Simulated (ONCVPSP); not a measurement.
# Copper: generating and testing an ONCV potential

Aim: build the potential from the settings below, then test how well it stands in for the atom: other configurations, scattering, ghost states and the plane-wave cutoff that it needs.

Program: ONCVPSP 4.0.1.1 (patched build). Reference atom: PBE, scalar-relativistic, spherical and spin-unpolarised. All values are calculated.

## Step 1: The atom and the settings

The settings as typed:

```
element                 : copper (Cu, Z = 29)
type                    : optimised norm-conserving Vanderbilt (ONCV)
frozen core             : [Ne]
valence charge          : 19
reference configuration : 3s2 3p6 3d10 4s1
partial waves           : 3s+4s: rc 1.30 bohr, ncon 4, nbas 7, qcut 7.7 1/bohr, 2 projectors; 3p: rc 1.00 bohr, ncon 4, nbas 8, qcut 12.5 1/bohr, 2 projectors, debl 3.5 Ha; 3d: rc 1.15 bohr, ncon 5, nbas 9, qcut 14.2 1/bohr, 1 projector
local potential         : polynomial inside 0.70 bohr (lpopt 5, dvloc0 0 Ha)
core correction         : Teter function, fcfact 1.5, rcfact 1.7
```

The outer shells as boxes (Hund's rule for the drawing; the calculation is spin-unpolarised):

```
[Ne] core
3s [↑↓]
3p [↑↓][↑↓][↑↓]
3d [↑↓][↑↓][↑↓][↑↓][↑↓]
4s [↑ ]
```

## Step 2: Generation

Cu.dat reads:

```
# ATOM AND REFERENCE CONFIGURATION
# atsym  z   nc   nv     iexc    psfile
  Cu 29.00    3    4        4      upf
#
#   n    l    f
    1    0    2.00
    2    0    2.00
    2    1    6.00
    3    0    2.00
    3    1    6.00
    3    2   10.00
    4    0    1.00
#
# PSEUDOPOTENTIAL AND OPTIMIZATION
# lmax
    2
#
#   l,   rc,      ep,       ncon, nbas, qcut
    0    1.30    0.00    4    7    7.70
    1    1.00    0.00    4    8   12.50
    2    1.15    0.00    5    9   14.20
#
# LOCAL POTENTIAL
# lloc, lpopt,  rc(5),   dvloc0
    4    5    0.70    0.00
#
# VANDERBILT-KLEINMAN-BYLANDER PROJECTORs
# l, nproj, debl
    0    2    3.80
    1    2    3.50
    2    1    2.80
#
# MODEL CORE CHARGE
# icmod, fcfact, rcfact
    3    1.50    1.70
#
# LOG DERIVATIVE ANALYSIS
# epsh1, epsh2, depsh
   -6.00    5.00    0.04
#
# OUTPUT GRID
# rlmax, drl
    6.00    0.01
#
# TEST CONFIGURATIONS
# ncnf
    4
# nvcnf
#   n    l    f
    4
    3    0    2.00
    3    1    6.00
    3    2   10.00
    4    0    0.00
#
    4
    3    0    2.00
    3    1    6.00
    3    2    9.00
    4    0    0.00
#
    4
    3    0    2.00
    3    1    6.00
    3    2    8.00
    4    0    0.00
#
    5
    3    0    2.00
    3    1    6.00
    3    2   10.00
    4    0    0.00
    4    1    1.00
#
```

Command:

```sh
$ oncvpsp.x < Cu.dat > Cu.out
```

Output in Cu.out (without the consistency checks and plot data):

```text
ONCVPSP  (Optimized Norm-Conservinng Vanderbilt PSeudopotential)
scalar-relativistic version 4.0.1.1, modified

#   n    l    f        energy (Ha)
    1    0    2.00    -3.2527452E+02
    2    0    2.00    -3.9045224E+01
    2    1    6.00    -3.3698282E+01
    3    0    2.00    -4.2152924E+00
    3    1    6.00    -2.6512387E+00
    3    2   10.00    -1.8516466E-01
    4    0    1.00    -1.6941097E-01

Reference configufation results
  iterations    31
  all-electron total energy (Ha)   -1.65484922D+03

Begin loop to  construct optimized pseudo wave functions
and semi-local pseudopoentials for all angular momenta

Calculating optimized projector #   1

 for l=   0

    Fraction of norm inside rc  0.968939
    Optimizing pswf for qcut=   7.70 a_B^-1,  ecut=  29.68 Ha
    Residual kinetic energy error=  3.29D-05 Ha

    Energy error per electron        Cutoff
         Ha          eV             Ha
         0.01000     0.27211       12.60
         0.00100     0.02721       16.06
         0.00010     0.00272       20.85
         0.00001     0.00027       65.24

Calculating optimized projector #   2

 for l=   0

    Fraction of norm inside rc  0.041929
    Optimizing pswf for qcut=   7.70 a_B^-1,  ecut=  29.68 Ha
    Residual kinetic energy error=  5.66D-05 Ha

    Energy error per electron        Cutoff
         Ha          eV             Ha
         0.01000     0.27211        8.62
         0.00100     0.02721       12.47
         0.00010     0.00272       26.85
         0.00001     0.00027       77.49

   Wellstate for l =  1  n =  4
     eigenvalue =   0.8488
     asymptotic potential =   1.3488
     half-point radius =  2.0801

Calculating optimized projector #   1

 for l=   1

    Fraction of norm inside rc  0.815816
    Optimizing pswf for qcut=  12.49 a_B^-1,  ecut=  77.97 Ha
    Residual kinetic energy error=  2.54D-07 Ha

    Energy error per electron        Cutoff
         Ha          eV             Ha
         0.01000     0.27211       36.28
         0.00100     0.02721       46.01
         0.00010     0.00272       54.31
         0.00001     0.00027       61.10

Calculating optimized projector #   2

 for l=   1

    Fraction of norm inside rc  0.066089
    Optimizing pswf for qcut=  12.49 a_B^-1,  ecut=  77.97 Ha
    Residual kinetic energy error=  6.95D-07 Ha

    Energy error per electron        Cutoff
         Ha          eV             Ha
         0.01000     0.27211       29.79
         0.00100     0.02721       40.10
         0.00010     0.00272       48.62
         0.00001     0.00027       55.62

Calculating optimized projector #   1

 for l=   2

    Fraction of norm inside rc  0.681080
    Optimizing pswf for qcut=  14.19 a_B^-1,  ecut= 100.75 Ha
    Residual kinetic energy error=  2.77D-05 Ha

    Energy error per electron        Cutoff
         Ha          eV             Ha
         0.01000     0.27211       69.76
         0.00100     0.02721       82.50
         0.00010     0.00272       93.06
         0.00001     0.00027      331.22

Construct Vanderbilt / Kleinmman-Bylander projectors

B matrix Hermiticity error, ll=   0
   1   2    4.1711E-04

  Orthonormal projector coefficients  1.8181E+01  2.5564E+00

B matrix Hermiticity error, ll=   1
   1   2    5.9495E-04

  Orthonormal projector coefficients  1.0739E+01  1.6813E+00

Model core correction analysis
  based on d2Exc/dn_idn_j

d2excae - all-electron derivatives

   -4.338144D-02   -4.014180D-02   -2.757816D-02   -1.541291D-03
   -4.014198D-02   -3.848482D-02   -2.725529D-02   -1.864240D-03
   -2.757852D-02   -2.725551D-02   -2.460790D-02   -7.274296D-03
   -1.541147D-03   -1.863896D-03   -7.272240D-03   -3.482237D-02

d2excps - pseudofunction derivatives with no core correction

   -5.591685D-02   -4.098950D-02   -2.911228D-02   -2.326924D-03
   -4.099142D-02   -3.918732D-02   -2.995180D-02   -1.905414D-03
   -2.911305D-02   -2.995197D-02   -2.609012D-02   -7.271006D-03
   -2.327208D-03   -1.905069D-03   -7.268951D-03   -3.486177D-02

rms 2nd derivative error    3.370436E-03

rmatch, rhocmatch    0.3500   79.2720

Teter function model core charge with specified parameters

d2excps - pseudofunction derivatives with core correction

   -4.167133D-02   -3.719214D-02   -2.758426D-02   -1.603916D-03
   -3.719216D-02   -3.681094D-02   -2.855569D-02   -1.727226D-03
   -2.758439D-02   -2.855584D-02   -2.512840D-02   -7.204897D-03
   -1.603765D-03   -1.726872D-03   -7.202840D-03   -3.482497D-02

rms 2nd derivative error    1.295095E-03

Pseudoatom total energy -196.663420

Diagnostic tests using Vanderbilt-Kleinman-Bylander pseudopotentials
  1 or more projectors used as specified by nproj input data

   l    rcore       rmatch      e in        delta e   norm test  slope test

   0   1.3049077   1.3445275  -4.2152924   0.0000071   1.0002389   1.0002134
   0   1.3049077   1.3445275  -0.1694110   0.0000038   1.0000359   1.0000282

   1   1.0029254   1.0333764  -2.6512387  -0.0000133   1.0002029   1.0002359
   1   1.0029254   1.0333764   0.8487613   0.0000637   1.0004800   1.0004800

   2   1.1508592   1.1858018  -0.1851647  -0.0000023   1.0000009   1.0000098

 Testing for bound ghosts
   n   l    E NL Schr. Eq   E Basis Diag.   E Cutoff

   1   0       -4.215285       -4.215279    111.89
   2   0       -0.169407       -0.029229    111.89

   2   1       -2.651252       -2.650924    301.30

   3   2       -0.185167       -0.172757    260.01

 Testing for highly-localized positive-energy ghosts
       l    <radius>/rc     E Basis Diag.   E Cutoff

Test configuration 0

   n   l     f        eae           eps        diff
   1   0  2.0000 -325.27451999
   2   0  2.0000  -39.04522397
   2   1  6.0000  -33.69828223
   3   0  2.0000   -4.21529237   -4.21528527    7.10D-06
   3   1  6.0000   -2.65123870   -2.65125198   -1.33D-05
   3   2 10.0000   -0.18516466   -0.18516698   -2.32D-06
   4   0  1.0000   -0.16941097   -0.16940720    3.77D-06

    Total energies and differences
      AE_ref= -1.65484922D+03  AE_tst= -1.65484922D+03  dif=  0.00D+00
      PS_ref= -1.96663420D+02  PS_tst= -1.96663420D+02  dif= -3.95D-12
      PSP excitation error=  3.95D-12

Test configuration 1

   n   l     f        eae           eps        diff
   1   0  2.0000 -325.59186900
   2   0  2.0000  -39.35290449
   2   1  6.0000  -34.00678728
   3   0  2.0000   -4.53200588   -4.53148287    5.23D-04
   3   1  6.0000   -2.96913099   -2.96871060    4.20D-04
   3   2 10.0000   -0.50194273   -0.50191211    3.06D-05

    Total energies and differences
      AE_ref= -1.65484922D+03  AE_tst= -1.65454971D+03  dif=  3.00D-01
      PS_ref= -1.96663420D+02  PS_tst= -1.96363988D+02  dif=  2.99D-01
      PSP excitation error=  8.14D-05

Test configuration 2

   n   l     f        eae           eps        diff
   1   0  2.0000 -326.21755518
   2   0  2.0000  -39.99094519
   2   1  6.0000  -34.64342349
   3   0  2.0000   -5.15541721   -5.15656396   -1.15D-03
   3   1  6.0000   -3.58743895   -3.58810827   -6.69D-04
   3   2  9.0000   -1.08881248   -1.08915048   -3.38D-04

    Total energies and differences
      AE_ref= -1.65484922D+03  AE_tst= -1.65376575D+03  dif=  1.08D+00
      PS_ref= -1.96663420D+02  PS_tst= -1.95579832D+02  dif=  1.08D+00
      PSP excitation error= -1.19D-04

Test configuration 3

psatom: WARNING lschvkbb convergence error n,l,iter=   3   2   3
ea(ii),et,emin,emax -1.851670E-01 -2.036837E-01 -2.036837E-01 -2.036837E-01
run_config: WARNING for fully non-local PS atom, stg. 1
 WARNING no output for configuration 4

Test configuration 4

   n   l     f        eae           eps        diff
   1   0  2.0000 -325.35257577
   2   0  2.0000  -39.11764987
   2   1  6.0000  -33.77112875
   3   0  2.0000   -4.29346797   -4.29331348    1.54D-04
   3   1  6.0000   -2.73003682   -2.72984010    1.97D-04
   3   2 10.0000   -0.26287165   -0.26285822    1.34D-05
   4   1  1.0000   -0.06302347   -0.06300154    2.19D-05

    Total energies and differences
      AE_ref= -1.65484922D+03  AE_tst= -1.65469714D+03  dif=  1.52D-01
      PS_ref= -1.96663420D+02  PS_tst= -1.96511379D+02  dif=  1.52D-01
      PSP excitation error=  4.19D-05
```

Wall time 5 s (1 thread of Neoverse-N1, shared host).

All-electron and pseudo partial waves u(r) = r·R(r), from the program's wave files:

```
r (bohr)    3s AE   3s PS
   0.065   0.0357  0.2136
   0.130  -0.6284  0.4195
   0.195  -0.6317  0.6105
   0.260  -0.2212  0.7803
   0.325   0.2914  0.9233
   0.390   0.7362  1.0359
   0.455   1.0533  1.1160
   0.520   1.2398  1.1632
   0.585   1.3168  1.1786
   0.650   1.3137  1.1651
   0.715   1.2568  1.1266
   0.780   1.1674  1.0676
   0.845   1.0613  0.9930
   0.910   0.9493  0.9076
   0.975   0.8387  0.8165
   1.040   0.7338  0.7238
   1.105   0.6370  0.6335
   1.170   0.5496  0.5487
   1.235   0.4717  0.4715
   1.300   0.4032  0.4031
   1.365   0.3434  0.3433
   1.430   0.2916  0.2916
   1.495   0.2470  0.2470
   1.560   0.2088  0.2088
   1.625   0.1762  0.1761
   1.690   0.1484  0.1483
```

Densities times 4π (e/bohr³); a dash where the program caps the true core:

```
r (bohr)  pseudo valence  true core  model core
   0.065           24.41          –       114.5
   0.195           42.43          –       84.36
   0.325           72.71        122       44.94
   0.455           84.34      12.44       16.53
   0.585           67.05      1.171       3.796
   0.715           41.71     0.1077      0.4236
   0.845            23.5    0.00989    0.006756
   0.975           13.17    0.00092    0.002431
   1.105           7.522  8.722e-05   0.0005466
   1.235           4.415  8.347e-06     5.1e-05
   1.365           2.695  8.476e-07   7.227e-05
   1.495           1.718      1e-07   2.866e-07
   1.625           1.144          0    1.14e-05
```

## Step 3: Transferability, from the output's test configurations

1 test gave no usable energy difference (3s2 3p6 3d8 4s0).

Energies count from the reference configuration 3s2 3p6 3d10 4s1; the error is all-electron less pseudo.

| valence configuration | charge | ΔE all-electron (eV) | error AE − PS (meV) |
| --- | --- | --- | --- |
| 3s2 3p6 3d10 4s0 | +1 | 8.150 | +2.2 |
| 3s2 3p6 3d9 4s0 | +2 | 29.483 | -3.2 |
| 3s2 3p6 3d10 4s0 4p1 | 0 | 4.138 | +1.1 |

## Step 4: Logarithmic derivatives

Taken from the files of the generation run. The phase is arctan(r·R′/R) of the radial function R, unwrapped, with energies in Ha. A pole is an energy at which the radial function vanishes at the test radius. The pseudo phase is shifted by a multiple of π to meet the all-electron one at the reference energy. Levels narrower than the energy grid can be missing from the poles. The last column is the largest difference on the grid between −0.5 and +0.5 Ha.

```tsv
channel	radius (bohr)	reference (Ha)	poles AE	poles PS	window around the reference with phases within 0.05 rad (Ha)	largest difference near zero (rad)
s	1.32	-0.17	-3.81	-3.81	the whole range	0.000
p	1.01	-2.65	-0.49	-0.49	the whole range	0.000
d	1.16	-0.19	1.10	1.12	below 3.4	0.002
```

Phases (rad) along the scan:

```
E (Ha)    d AE    d PS    p AE    p PS
 -5.96   1.241   1.242   0.808   0.808
 -5.40   1.217   1.218   0.612   0.612
 -4.84   1.188   1.189   0.290   0.290
 -4.28   1.150   1.152  -0.188  -0.188
 -3.72   1.100   1.103  -0.679  -0.679
 -3.16   1.030   1.033  -1.020  -1.020
 -2.60   0.922   0.926  -1.230  -1.230
 -2.04   0.736   0.741  -1.364  -1.364
 -1.48   0.368   0.376  -1.457  -1.457
 -0.92  -0.312  -0.307  -1.527  -1.527
 -0.36  -0.961  -0.961  -1.583  -1.583
  0.20  -1.305  -1.304  -1.631  -1.631
  0.76  -1.492  -1.489  -1.673  -1.673
  1.32  -1.615  -1.608  -1.714  -1.714
  1.88  -1.714  -1.702  -1.755  -1.755
  2.44  -1.807  -1.786  -1.798  -1.798
  3.00  -1.909  -1.875  -1.844  -1.844
  3.56  -2.040  -1.979  -1.897  -1.897
  4.12  -2.229  -2.117  -1.961  -1.961
  4.68  -2.530  -2.316  -2.041  -2.041
```

## Step 5: Plane-wave cutoff and ghosts

Read off the output, the cutoffs (Ha) at which the residual kinetic energy of the hardest occupied pseudo-wave falls to 1 and 0.1 mHa per electron: 82 Ha and 93 Ha.

The program's own ghost test: no bound ghost flagged; no localised positive-energy state flagged.

Cutoff (Ha) at which the first wave of each channel reaches a given error (Ha per electron):

```
  error     s     p      d
1.0e-02  12.6  36.3   69.8
3.2e-03  14.4  41.3   76.5
1.0e-03  16.1  46.0   82.5
3.2e-04  17.6  50.4   87.8
1.0e-04  20.9  54.3   93.1
3.2e-05  30.4  57.8  100.5
1.0e-05  65.2  61.1  331.2
```

## Step 6: Results

```
                                                quantity                                            value
  cutoffs for 1 and 0.1 mHa per electron, occupied waves                                  82 Ha and 93 Ha
                                            bound ghosts                                       none found
                                          GHOST(+) flags                               none at low energy
                            largest test error (AE − PS)  -3.2 meV, for 3s2 3p6 3d9 4s0 (1 test unsolved)
largest phase difference near zero energy, channels read                                        0.002 rad
 rms error of d²Exc/dn², without and with the model core                                3.37 and 1.30 mHa
```

By total energies transferability is very good where solved: the largest error is 3.2 meV on 29.5 eV, for 3s2 3p6 3d9 4s0. Of the tests 1 gave no usable energy difference, which is a warning in itself. By its cutoff, 82 Ha for the looser tolerance, it is very hard. At the looser tolerance the 3d wave is the slowest; 3p needs 46 Ha. It is free of bound ghosts as far as tested. Near zero energy the phases of the channels with partial waves agree within 0.002 rad. These are tests on the free atom; a crystal test is still owed.
